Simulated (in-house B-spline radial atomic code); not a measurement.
# Lv⁵⁴⁺: RPA and G0W0 on different mean-field starts

Question: which mean-field start gives which removal energy for Lv⁵⁴⁺, before and after G0W0?

Method: RPA, second order, AC-SOSEX and G0W0 (contour deformation) on a scalar-relativistic mean field, all electrons; no spin-orbit coupling, Breit or QED terms, no two-electron picture change. Code: an in-house B-spline radial atomic code, version 1.

### 1 The system

```
element               : livermorium (Z = 116)
charge                : +54
electrons             : 62
configuration         : [Kr] 4d10 4f14 5s2 (taken from the isoelectronic series)
next ion, run as well : [Kr] 4d10 4f14 5s1
Hamiltonian           : scalar-relativistic (spin-free one-electron X2C), finite nucleus
starts                : Hartree-Fock, PBE, r2SCAN0, PBE0, CAM-B3LYP
```

The outer shells:

Lv54+
```
[Kr] core
4d [↑↓][↑↓][↑↓][↑↓][↑↓]
4f [↑↓][↑↓][↑↓][↑↓][↑↓][↑↓][↑↓]
5s [↑↓]
```

### 2 Run with the Hartree-Fock start

Input settings:

```ini
Z = 116
electrons = 62.0
configuration = [Kr] 4d10 4f14 5s2
hamiltonian = x2c
method = hf
lmax = 9
rms_radius = 6.122588435307758
spin_polarised = False
box_radius = 1.98
intervals = 59
```

Run with:

```bash
$ python run_gw.py task.json out
```

task.json lists these runs, among others, and the program works through them in turn.

The program writes no log. Results of the run, from its result record (rounded, main fields):

```text
{
  "status": "converged",
  "energies [hartree]": {
    "mean_field": -49985.91681,
    "exx_total": -49985.91681,
    "exchange": -662.6691993,
    "rpa": -6.3313809,
    "rpa_summed": -6.1533803,
    "direct_second_order": -6.6391982,
    "second_order_exchange": 1.7488087,
    "sosex": 1.7134638
  },
  "rpa_by_multipole [hartree]": [-1.51393, -2.08212, -0.970011, -0.651852, -0.389407, -0.253839, -0.152178, -0.0828772, -0.0373152, -0.0142593, -0.00446813, -0.000979327, -0.000141953],
  "polarisability [bohr^3: independent particles, RPA]": [0.0195673, 0.0162658],
  "gap [hartree]": 15.95419,
  "levels [hartree]": [
    {"name": "5s", "occ": 1, "e": -106.7267, "sx": -4.381919, "vxc": -4.381919, "sc": -0.1377986, "z": 0.9974513, "qp": -106.8673, "tail": -0.002745583},
    {"name": "4f", "occ": 1, "e": -123.3832, "sx": -8.702608, "vxc": -8.702608, "sc": 0.09416169, "z": 0.9957639, "qp": -123.2972, "tail": -0.008208352},
    {"name": "4d", "occ": 1, "e": -145.7838, "sx": -9.641005, "vxc": -9.641005, "sc": 0.1753978, "z": 0.9819717, "qp": -145.6155, "tail": -0.007095874},
    {"name": "4p", "occ": 1, "e": -173.1682, "sx": -11.1415, "vxc": -11.1415, "sc": 0.3407818, "z": 0.9777245, "qp": -172.8337, "tail": -0.006364786},
    {"name": "5p", "occ": 0, "e": -90.77255, "sx": -1.987253, "vxc": -1.987253, "sc": -0.1035374, "z": 0.9973008, "qp": -90.87838, "tail": -0.002292258}
  ],
  "ion_energies [hartree]": {
    "mean_field": -49879.21597,
    "exx_total": -49879.21597,
    "exchange": -659.9124084,
    "rpa": -6.1791006,
    "rpa_summed": -6.0035054,
    "direct_second_order": -6.465599,
    "second_order_exchange": 1.725565,
    "sosex": 1.6919308
  }
}
```

Wall time 12 s (1 thread, shared host).

In the record, exx_total is the Hartree-Fock functional on the start's orbitals, rpa_summed the RPA energy up to lmax and rpa the same with the tail beyond it, gap the smallest same-spin excitation energy of the start. For a level, e is the start's value, sx and sc the exchange and correlation self-energies, vxc the start's own term, z the quasi-particle weight, and qp = e + sx − vxc + sc + tail. Deeper levels of weight under 0.85 meet poles of the self-energy and are not shown.

The 5s level moves from -2904.18 to -2908.01 eV (weight 1.00).

The largest part of the RPA energy comes from multipole 1 (34 % of the sum).

### 3 Run with the PBE start

Settings: those of step 2 with these lines changed.

```diff
@@ -4,3 +4,3 @@
 hamiltonian = x2c
-method = hf
+method = pbe,pbe
 lmax = 9
```

Result record:

```text
{
  "status": "converged",
  "energies [hartree]": {
    "mean_field": -50002.71319,
    "exx_total": -49985.82328,
    "exchange": -662.6532529,
    "rpa": -6.4955312,
    "rpa_summed": -6.3159477,
    "direct_second_order": -6.8308329,
    "second_order_exchange": 1.7909005,
    "sosex": 1.7524081
  },
  "rpa_by_multipole [hartree]": [-1.56435, -2.14077, -0.99352, -0.665972, -0.397015, -0.25822, -0.154397, -0.0839629, -0.0377083, -0.0143908, -0.00450435, -0.000986517, -0.000142895],
  "polarisability [bohr^3: independent particles, RPA]": [0.0214609, 0.0175713],
  "gap [hartree]": 14.24509,
  "levels [hartree]": [
    {"name": "5s", "occ": 1, "e": -106.1206, "sx": -4.410395, "vxc": -3.792858, "sc": -0.1435702, "z": 0.9971002, "qp": -106.8845, "tail": -0.002790611},
    {"name": "4f", "occ": 1, "e": -121.326, "sx": -8.701869, "vxc": -6.626744, "sc": 0.110671, "z": 0.9950715, "qp": -123.2988, "tail": -0.008272451},
    {"name": "4d", "occ": 1, "e": -142.9166, "sx": -9.624192, "vxc": -6.743935, "sc": 0.2348573, "z": 0.9886524, "qp": -145.5692, "tail": -0.007205948},
    {"name": "4p", "occ": 1, "e": -169.36, "sx": -11.13081, "vxc": -7.311415, "sc": 0.4199103, "z": 0.9648838, "qp": -172.7658, "tail": -0.00633292},
    {"name": "5p", "occ": 0, "e": -91.87551, "sx": -2.035348, "vxc": -3.138885, "sc": -0.1116643, "z": 0.9968311, "qp": -90.886, "tail": -0.002358764}
  ],
  "ion_energies [hartree]": {
    "mean_field": -49895.55011,
    "exx_total": -49879.11976,
    "exchange": -659.8764283,
    "rpa": -6.3358337,
    "rpa_summed": -6.1587125,
    "direct_second_order": -6.6471802,
    "second_order_exchange": 1.7661574,
    "sosex": 1.72968
  }
}
```

It took 12 s on 1 thread, shared host.

G0W0 moves 5s down by 20.8 eV, to -2908.48 eV.

### 4 Run with the r2SCAN0 start

Settings: those of step 3 with these lines changed.

```diff
@@ -4,3 +4,3 @@
 hamiltonian = x2c
-method = pbe,pbe
+method = r2scan0
 lmax = 9
```

Result record:

```text
{
  "status": "converged",
  "energies [hartree]": {
    "mean_field": -49996.49013,
    "exx_total": -49985.88989,
    "exchange": -662.6763206,
    "rpa": -6.4307285,
    "rpa_summed": -6.2522473,
    "direct_second_order": -6.7557788,
    "second_order_exchange": 1.7737405,
    "sosex": 1.7364306
  },
  "rpa_by_multipole [hartree]": [-1.54451, -2.11959, -0.984185, -0.66011, -0.393668, -0.256174, -0.15326, -0.0833792, -0.0374687, -0.0143033, -0.0044774, -0.000980711, -0.000142047],
  "polarisability [bohr^3: independent particles, RPA]": [0.0208183, 0.0171257],
  "gap [hartree]": 14.75034,
  "levels [hartree]": [
    {"name": "5s", "occ": 1, "e": -106.241, "sx": -4.406826, "vxc": -3.915317, "sc": -0.1416771, "z": 0.9972208, "qp": -106.877, "tail": -0.002767188},
    {"name": "4f", "occ": 1, "e": -121.9729, "sx": -8.700836, "vxc": -7.280651, "sc": 0.1046815, "z": 0.9953322, "qp": -123.2966, "tail": -0.008222446},
    {"name": "4d", "occ": 1, "e": -143.9355, "sx": -9.631999, "vxc": -7.776564, "sc": 0.2172868, "z": 0.9878088, "qp": -145.5808, "tail": -0.007154163},
    {"name": "4p", "occ": 1, "e": -170.8171, "sx": -11.13964, "vxc": -8.781426, "sc": 0.4111225, "z": 0.9610102, "qp": -172.7704, "tail": -0.006267035},
    {"name": "5p", "occ": 0, "e": -91.49069, "sx": -2.026048, "vxc": -2.746837, "sc": -0.1088327, "z": 0.9969978, "qp": -90.88107, "tail": -0.002333967}
  ],
  "ion_energies [hartree]": {
    "mean_field": -49889.53162,
    "exx_total": -49879.18928,
    "exchange": -659.9161844,
    "rpa": -6.273063,
    "rpa_summed": -6.0969981,
    "direct_second_order": -6.5748975,
    "second_order_exchange": 1.7493892,
    "sosex": 1.7140148
  }
}
```

Run time: 10 s. Hardware: 1 thread, shared host.

G0W0 moves 5s down by 17.3 eV, to -2908.27 eV.

### 5 Run with the PBE0 start

Settings: those of step 4 with these lines changed.

```diff
@@ -4,3 +4,3 @@
 hamiltonian = x2c
-method = r2scan0
+method = pbe0
 lmax = 9
```

Result record:

```text
{
  "status": "converged",
  "energies [hartree]": {
    "mean_field": -49999.56085,
    "exx_total": -49985.86466,
    "exchange": -662.6611762,
    "rpa": -6.4532666,
    "rpa_summed": -6.2740761,
    "direct_second_order": -6.7812744,
    "second_order_exchange": 1.780025,
    "sosex": 1.7423732
  },
  "rpa_by_multipole [hartree]": [-1.55126, -2.12565, -0.987487, -0.662367, -0.395078, -0.25711, -0.153837, -0.0836901, -0.0376102, -0.0143581, -0.00449537, -0.000984747, -0.000142665],
  "polarisability [bohr^3: independent particles, RPA]": [0.0209419, 0.0172163],
  "gap [hartree]": 14.67705,
  "levels [hartree]": [
    {"name": "5s", "occ": 1, "e": -106.2865, "sx": -4.403846, "vxc": -3.955549, "sc": -0.1421237, "z": 0.9971944, "qp": -106.8797, "tail": -0.002779694},
    {"name": "4f", "occ": 1, "e": -121.8626, "sx": -8.702229, "vxc": -7.169434, "sc": 0.1060961, "z": 0.9952659, "qp": -123.2976, "tail": -0.008257},
    {"name": "4d", "occ": 1, "e": -143.6558, "sx": -9.628698, "vxc": -7.491981, "sc": 0.2213087, "z": 0.9879552, "qp": -145.5784, "tail": -0.007186109},
    {"name": "4p", "occ": 1, "e": -170.3351, "sx": -11.13374, "vxc": -8.293349, "sc": 0.4367124, "z": 0.910577, "qp": -172.7448, "tail": -0.00596204},
    {"name": "5p", "occ": 0, "e": -91.60948, "sx": -2.023542, "vxc": -2.86059, "sc": -0.1095595, "z": 0.9969599, "qp": -90.88433, "tail": -0.002342399}
  ],
  "ion_energies [hartree]": {
    "mean_field": -49892.4998,
    "exx_total": -49879.16243,
    "exchange": -659.8896913,
    "rpa": -6.2954856,
    "rpa_summed": -6.1187426,
    "direct_second_order": -6.6002449,
    "second_order_exchange": 1.7556781,
    "sosex": 1.7199571
  }
}
```

Wall time 12 s (1 thread, shared host).

Highest level 5s: -2892.20 eV in the start, -2908.35 eV after G0W0, weight 1.00.

### 6 Run with the CAM-B3LYP start

Settings: those of step 5 with these lines changed.

```diff
@@ -4,3 +4,3 @@
 hamiltonian = x2c
-method = pbe0
+method = camb3lyp
 lmax = 9
```

Result record:

```text
{
  "status": "converged",
  "energies [hartree]": {
    "mean_field": -50002.5982,
    "exx_total": -49985.85187,
    "exchange": -662.668823,
    "rpa": -6.4592219,
    "rpa_summed": -6.2799988,
    "direct_second_order": -6.7881076,
    "second_order_exchange": 1.7814688,
    "sosex": 1.7437322
  },
  "rpa_by_multipole [hartree]": [-1.55381, -2.12724, -0.988298, -0.662841, -0.395335, -0.257246, -0.1539, -0.0837164, -0.0376199, -0.0143612, -0.00449594, -0.000984798, -0.000142658],
  "polarisability [bohr^3: independent particles, RPA]": [0.020886, 0.0171763],
  "gap [hartree]": 14.74249,
  "levels [hartree]": [
    {"name": "5s", "occ": 1, "e": -106.3493, "sx": -4.405949, "vxc": -4.01895, "sc": -0.1420816, "z": 0.9971955, "qp": -106.8811, "tail": -0.002782196},
    {"name": "4f", "occ": 1, "e": -121.8075, "sx": -8.701889, "vxc": -7.111462, "sc": 0.10662, "z": 0.9952474, "qp": -123.2995, "tail": -0.008257857},
    {"name": "4d", "occ": 1, "e": -143.5489, "sx": -9.62673, "vxc": -7.381545, "sc": 0.2220933, "z": 0.9879056, "qp": -145.5792, "tail": -0.007186052},
    {"name": "5p", "occ": 0, "e": -91.60677, "sx": -2.026437, "vxc": -2.860397, "sc": -0.1096872, "z": 0.9969635, "qp": -90.88485, "tail": -0.002345568}
  ],
  "ion_energies [hartree]": {
    "mean_field": -49895.50201,
    "exx_total": -49879.14941,
    "exchange": -659.8960252,
    "rpa": -6.3015832,
    "rpa_summed": -6.1248099,
    "direct_second_order": -6.6072508,
    "second_order_exchange": 1.7571989,
    "sosex": 1.72138
  }
}
```

Run time: 13 s. Hardware: 1 thread, shared host.

The 5s level moves from -2893.91 to -2908.38 eV (weight 1.00).

### 7 All runs in one table

```
       start  level  mean field (eV)  G0W0 (eV)  weight  RPA (hartree)  RPA+SOSEX (hartree)  α, direct RPA (bohr³)  time
Hartree-Fock     5s         -2904.18   -2908.01   0.997       -6.33138             -4.61792                0.01627  12 s
         PBE     5s         -2887.69   -2908.48   0.997       -6.49553             -4.74312                0.01757  12 s
     r2SCAN0     5s         -2890.97   -2908.27   0.997       -6.43073             -4.69430                0.01713  10 s
        PBE0     5s         -2892.20   -2908.35   0.997       -6.45327             -4.71089                0.01722  12 s
   CAM-B3LYP     5s         -2893.91   -2908.38   0.997       -6.45922             -4.71549                0.01718  13 s
```

Times are single runs on a shared host.

Removal energy from total energies of the two species (eV):

```
       start  mean field  HF functional      RPA  RPA+SOSEX  second order
Hartree-Fock     2903.48        2903.48  2907.62    2907.04       2907.57
         PBE     2916.06        2903.55  2907.90    2907.28       2907.87
     r2SCAN0     2910.49        2903.47  2907.76    2907.15       2907.73
        PBE0     2913.28        2903.52  2907.81    2907.20       2907.78
   CAM-B3LYP     2914.24        2903.52  2907.81    2907.20       2907.78
```

### 8 What came out

| quantity | value |
| --- | --- |
| highest level, mean field (range over the runs) | -2904.18 to -2887.69 eV |
| highest level, G0W0 (range over the runs) | -2908.48 to -2908.01 eV |
| RPA correlation energy | -6.496 to -6.331 hartree |
| RPA+SOSEX | -4.7431 to -4.6179 hartree |

Across the starts the mean-field level varies by 16.5 eV and the G0W0 level by 0.47 eV (2.8 % as much). Without exact exchange the level is bound too weakly, and G0W0 lowers it by 21 eV. The RPA energy is largest in size on PBE and smallest on Hartree-Fock, 2.5 % apart; over the runs it loosely follows the gap of the start, as smaller excitation energies give more correlation.
